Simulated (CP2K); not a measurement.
**GFN2-xTB run of C3H4CuN (Cu(C2H4)(CN))**

What is the energy difference between two shapes of C3H4CuN (Cu(C2H4)(CN)) at GFN2-xTB? 

The calculation is run with CP2K 2026.2.

6 further runs of the same task are left out: 1 that didn't finish, 5 set aside as unsound or not needed.

## Step 1: Starting point

C3H4CuN has 9 atoms, charge 0, and is taken as a singlet. As SMILES, `N#[C][Cu]1<-[CH2]=[CH2]->1`. Geometry: a GFN2-xTB relaxation, a rough one for these elements and not checked as a minimum. This is one conformer, not always the lowest.

Bond lengths: Cu1–C2 1.958 Å, Cu1–C3 2.007 Å, C2–C3 1.383 Å, Cu1–C8 1.892 Å, C8–N9 1.153 Å, C2–H4 1.089 Å, C2–H5 1.089 Å, C3–H6 1.078 Å, C3–H7 1.078 Å. Some angles: Cu1–C2–C3 71.5°, C2–Cu1–C3 40.8°, C2–Cu1–C8 165.4°, C3–Cu1–C8 124.6°, Cu1–C3–C2 67.7°, Cu1–C8–N9 176.0°, Cu1–C2–H4 110.9°, Cu1–C2–H5 111.0°, C3–C2–H4 119.4°, C3–C2–H5 119.3°.

## Step 2: Energy and gradient at GFN2-xTB

Contents of qs.inp:

```
&global
   project_name qs
   run_type ENERGY_FORCE
   print_level MEDIUM
&end

&force_eval
   method QS
   &dft
      # Quickstep
      &qs
         method XTB
         eps_default 1.0E-10
         &xtb
            gfn_type TBLITE
            &tblite
               method GFN2
            &end
            check_atomic_charges F
         &end
      &end
      &poisson
         periodic NONE
         poisson_solver ANALYTIC
      &end
      # self-consistent field
      &scf
         scf_guess ATOMIC
         eps_scf 1.0E-07
         max_scf 150
         added_mos 8
         &diagonalization
            algorithm STANDARD
         &end
         &mixing
            method DIRECT_P_MIXING
            alpha 0.4
         &end
         &smear ON
            method FERMI_DIRAC
            electronic_temperature [K] 300
         &end
      &end
      &print
         &moments
            periodic F
            reference COM
            max_moment 1
         &end
         &mo ON
            energies T
            occupation_numbers T
            ndigits 6
            &each
               qs_scf 0
            &end
            add_last NUMERIC
         &end
         &hirshfeld OFF
         &end
      &end
   &end
   &subsys
      &cell
         abc 18.9 19 21.1
         periodic NONE
      &end
      &coord
         SCALED T
         Cu   0.51009603   0.47981105   0.51291564
         C    0.52101032   0.46832632   0.60463365
         C    0.48076852   0.52781684   0.59344929
         H    0.49516058   0.42037053   0.62091043
         H    0.57617381   0.47417947   0.61865592
         H    0.50399656   0.57962947   0.59373744
         H    0.42382619   0.52660053   0.59595355
         C    0.48600503   0.51122105   0.43061659
         N    0.47333148   0.52697947   0.37908957
      &end
   &end
   # extra output
   &print
      &forces ON
      &end
   &end
&end
```

Command:

```sh
$ OMP_NUM_THREADS=1 cp2k.psmp -i qs.inp -o qs.out
```

Standard output:

```text
CP2K| version string:                                       CP2K version 2026.2
 CP2K| Input file name                                                    qs.inp

 GLOBAL| Basis set file name                                           BASIS_SET
 GLOBAL| Potential file name                                           POTENTIAL
 GLOBAL| Coordinate file name                                      __STD_INPUT__
 GLOBAL| Method name                                                        CP2K
 GLOBAL| Project name                                                         qs
 GLOBAL| Run type                                                   ENERGY_FORCE
 GLOBAL| FFT library                                                       FFTW3
 GLOBAL| Diagonalization library                                       ScaLAPACK
 GLOBAL| Global print level                                               MEDIUM
 GLOBAL| Total number of message passing processes                             1
 GLOBAL| Number of threads for this process                                    1
 GLOBAL| CPU model name                          AMD EPYC 7R43 64-Core Processor

 CELL| Volume [angstrom^3]:                                          7577.010000
 CELL| Vector a [angstrom]:      18.900     0.000     0.000   |a| =    18.900000
 CELL| Vector b [angstrom]:       0.000    19.000     0.000   |b| =    19.000000
 CELL| Vector c [angstrom]:       0.000     0.000    21.100   |c| =    21.100000
 CELL| Angle (b,c), alpha [degree]:                                    90.000000
 CELL| Angle (a,c), beta  [degree]:                                    90.000000
 CELL| Angle (a,b), gamma [degree]:                                    90.000000
 CELL| Numerically orthorhombic:                                             YES
 CELL| Periodicity                                                          NONE

 GENERATE|  Preliminary Number of Bonds generated:                             0
 GENERATE|  Achieved consistency in connectivity generation.

                  #####   #####        #     #   #     #       #
                 #     # #     #      #    ##### #     #   # #####  ####
                 #     # #           #       #   ###   #       #   #    #
                 #     #  #####     #        #   #  #  #   #   #   ######
                 #   # #       #   #         #   #   # #   #   #   #
                 #    #  #     #  #          #   #  #  # # #   #    #   #
                  #### #  #####  #           #   ###   ##  #   #     ###

                                   GFN2-xTB
                                 Version 0.0

 xTB| Parameter file                                             xTB1_parameters
 xTB| Basis expansion STO-NG                                                   6
 xTB| Basis expansion STO-NG for Hydrogen                                      4
 xTB| Repulsive pair potential accuracy                               0.1000E-09
 xTB| Repulsive enhancement factor                                      0.000000
 xTB| Halogen interaction potential                                            T
 xTB| Halogen interaction potential cutoff radius                         20.000
 xTB| Nonbonded interactions                                                   F
 xTB| vdW potential type:                                              DFTD3(BJ)
 xTB| D3 Dispersion: Parameter                                         dftd3.dat
 xTB| Huckel constants ks kp kd                        1.850     2.250     2.000
 xTB| Huckel constants ksp k2sh                                  2.080     2.850
 xTB| Mataga-Nishimoto exponent                                            2.000
 xTB| Repulsion potential exponent                                         1.500
 xTB| Coordination number scaling kcn(s) kcn(p) kc     0.006    -0.003    -0.005
 xTB| Electronegativity scaling                                           -0.007
 xTB| Halogen potential scaling kxr kx2                          1.300     0.440
 xTB| SCC mixer:                                                       AUTO
 xTB| tblite accuracy:                                                 1.000E+00
 xTB| tblite SCC mixer damping:                                            0.400
 xTB| tblite SCC mixer iterations:                                           250
 xTB| tblite SCC mixer memory:                                               250
 xTB| tblite SCC mixer solver:                                         GVD
 xTB| tblite SCC mixer omega0:                                         1.000E-02
 xTB| tblite SCC mixer min weight:                                     1.000E+00
 xTB| tblite SCC mixer max weight:                                     1.000E+05
 xTB| tblite SCC mixer weight factor:                                  1.000E-02

 ATOMIC KIND INFORMATION

  1. Atomic kind: Cu                                    Number of atoms:       1

     Orbital Basis Set                                                 Cu_STO-4G

       Number of orbital shell sets:                                           3
       Number of orbital shells:                                               3
       Number of primitive Cartesian functions:                               11
       Number of Cartesian basis functions:                                   10
       Number of spherical basis functions:                                    9
       Norm type:                                                              3

     AE Potential information for                                         Copper
       Gaussian exponent of the core charge distribution:               1.461027
       Electronic configuration (s p d ...):                       1   0  10   0

[... 114 lines left out ...]
 SCF WAVEFUNCTION OPTIMIZATION

  Step     Update method      Time    Convergence         Total energy    Change
  ------------------------------------------------------------------------------
     1 TBLite/Diag 0.40E+00    0.0     1.10073070       -12.8580456775 -1.29E+01
     2 TBLite/Diag 0.40E+00    0.0     1.50134783       -14.0745520652 -1.22E+00
     3 TBLite/Diag 0.40E+00    0.0     0.41299098       -14.9547197123 -8.80E-01
     4 TBLite/Diag 0.40E+00    0.0     0.29745873       -15.1634020274 -2.09E-01
     5 TBLite/Diag 0.40E+00    0.0     0.02987606       -15.1641640315 -7.62E-04
     6 TBLite/Diag 0.40E+00    0.0     0.07712580       -15.1817300588 -1.76E-02
     7 TBLite/Diag 0.40E+00    0.0     0.12759231       -15.1754526907  6.28E-03
     8 TBLite/Diag 0.40E+00    0.0     0.09475061       -15.1900094229 -1.46E-02
     9 TBLite/Diag 0.40E+00    0.0     0.02457356       -15.1896528803  3.57E-04
    10 TBLite/Diag 0.40E+00    0.0     0.03087658       -15.1902455830 -5.93E-04
    11 TBLite/Diag 0.40E+00    0.0     0.01162738       -15.1904910316 -2.45E-04
    12 TBLite/Diag 0.40E+00    0.0     0.00150705       -15.1904745585  1.65E-05
    13 TBLite/Diag 0.40E+00    0.0     0.00457409       -15.1905059183 -3.14E-05
    14 TBLite/Diag 0.40E+00    0.0     0.00077610       -15.1905079985 -2.08E-06
    15 TBLite/Diag 0.40E+00    0.0     0.00153950       -15.1904973383  1.07E-05
    16 TBLite/Diag 0.40E+00    0.0     0.00007338       -15.1904973911 -5.28E-08
    17 TBLite/Diag 0.40E+00    0.0     0.00002440       -15.1904974070 -1.59E-08
    18 TBLite/Diag 0.40E+00    0.0     0.00002344       -15.1904977542 -3.47E-07
    19 TBLite/Diag 0.40E+00    0.0     0.00000754       -15.1904978360 -8.18E-08
    20 TBLite/Diag 0.40E+00    0.0     0.00000252       -15.1904978659 -2.99E-08
    21 TBLite/Diag 0.40E+00    0.0     0.00000103       -15.1904978813 -1.54E-08
    22 TBLite/Diag 0.40E+00    0.0     0.00000045       -15.1904978862 -4.92E-09
    23 TBLite/Diag 0.40E+00    0.0     0.00000018       -15.1904978881 -1.84E-09
    24 TBLite/Diag 0.40E+00    0.0     0.00000003       -15.1904978883 -2.23E-10

  *** SCF run converged in    24 steps ***

  Core Hamiltonian energy:                                    -15.41059022639229
  Repulsive potential energy:                                   0.21536624550500
  Electrostatic energy:                                         0.00912676343518
  Self-consistent dispersion energy:                           -0.00440361629988
  Non-self consistent dispersion energy:                        0.00000294547216
  Correction for halogen bonding:                               0.00000000000000
  Electronic entropic energy:                                  -0.00000000000000
  Fermi energy:                                                -0.30955517506357

  Total energy:                                               -15.19049788827983
  Total energy (extrapolated to T->0):                        -15.19049788827983

 MULLIKEN POPULATION ANALYSIS

  # Atom   Element   Kind        Atomic population                    Net charge
       1     Cu         1                10.868279                      0.131721
       2     C          2                 4.082590                     -0.082590
       3     C          2                 4.059525                     -0.059525
[... 5 lines of this table left out ...]
       9     N          4                 5.245705                     -0.245705
 # Total charge                          32.000000                      0.000000

 TB_DIPOLE| Dipole type                                             non-periodic
 TB_DIPOLE| Ref. Point [Bohr]      17.89448835      17.70335963      20.31142663
 TB_DIPOLE| Moment [a.u.]           0.29787902      -0.35294816       1.85579140
 TB_DIPOLE| Moment [Debye]          0.75713287      -0.89710466       4.71695079
 TB_DIPOLE| Derivative [a.u.]       0.00000000       0.00000000       0.00000000

 MO| EIGENVALUES AND OCCUPATION NUMBERS
 MO|
 MO|  Index      Eigenvalue [a.u.]        Eigenvalue [eV]             Occupation
 MO|      1              -0.673529             -18.327665               2.000000
 MO|      2              -0.612110             -16.656354               2.000000
 MO|      3              -0.598049             -16.273733               2.000000
[... 25 lines of this table left out ...]
 MO|     29               1.037940              28.243788               0.000000
 MO| Sum:                                                              32.000000
 MO| E(Fermi):           -0.309555 a.u.         -8.423425 eV
 MO| Band gap:            0.091658 a.u.          2.494136 eV

 ENERGY| Total FORCE_EVAL ( QS ) energy [hartree]            -15.190497888279834

 FORCES| Atomic forces [hartree/bohr]
 FORCES|   Atom     x               y               z               |f|
 FORCES|      1 -4.25044206E-04  6.80537833E-04  5.61050691E-04   9.79067003E-04
 FORCES|      2 -3.20315717E-05  1.14242750E-04 -2.42990778E-04   2.70410698E-04
 FORCES|      3  4.13265430E-04 -4.47966019E-04 -6.25025929E-04   8.72994434E-04
[... 6 lines of this table left out ...]
 FORCES| Sum     4.94192903E-17 -9.28077060E-17 -2.45111006E-16
 FORCES| Total atomic force                                       2.66711346E-16

 MEMORY| Estimated peak process memory [MiB]                                 189

 -------------------------------------------------------------------------------
 ----                             MULTIGRID INFO                            ----
 -------------------------------------------------------------------------------
 total grid count     :           930              cutoff [a.u.]            1.00

 -------------------------------------------------------------------------------
 -                                                                             -
 -                                T I M I N G                                  -
 -                                                                             -
 -------------------------------------------------------------------------------
 SUBROUTINE                       CALLS  ASD         SELF TIME        TOTAL TIME
                                MAXIMUM       AVERAGE  MAXIMUM  AVERAGE  MAXIMUM
 CP2K                                 1  1.0    0.006    0.006    0.092    0.092
 qs_forces                            1  2.0    0.000    0.000    0.077    0.077
 qs_energies                          1  3.0    0.000    0.000    0.073    0.073
 scf_env_do_scf                       1  4.0    0.000    0.000    0.066    0.066
 scf_env_do_scf_inner_loop           24  5.0    0.006    0.006    0.066    0.066
 qs_scf_new_mos                      24  6.0    0.000    0.000    0.048    0.048
 cp_dbcsr_plus_fm_fm_t               26  7.9    0.000    0.000    0.025    0.025
 calculate_dm_sparse                 25  7.0    0.000    0.000    0.024    0.024
 dbcsr_multiply_generic              26  8.9    0.001    0.001    0.019    0.019
 copy_dbcsr_to_fm                    49  7.4    0.001    0.001    0.011    0.011
 make_m2s                            52  9.9    0.001    0.001    0.011    0.011
 rebuild_ks_matrix                   25  6.9    0.000    0.000    0.010    0.010
 build_tblite_ks_matrix              25  7.9    0.009    0.009    0.010    0.010
 eigensolver                         25  7.0    0.001    0.001    0.010    0.010
 dbcsr_complete_redistribute        101  9.2    0.004    0.004    0.009    0.009
 -------------------------------------------------------------------------------

 -------------------------------------------------------------------------------
```

Wall time 1.3 s (1 thread of AMD EPYC 7R43 (Zen 3), shared host); peak memory 0.18 GiB.

[end of part 1 of 2]
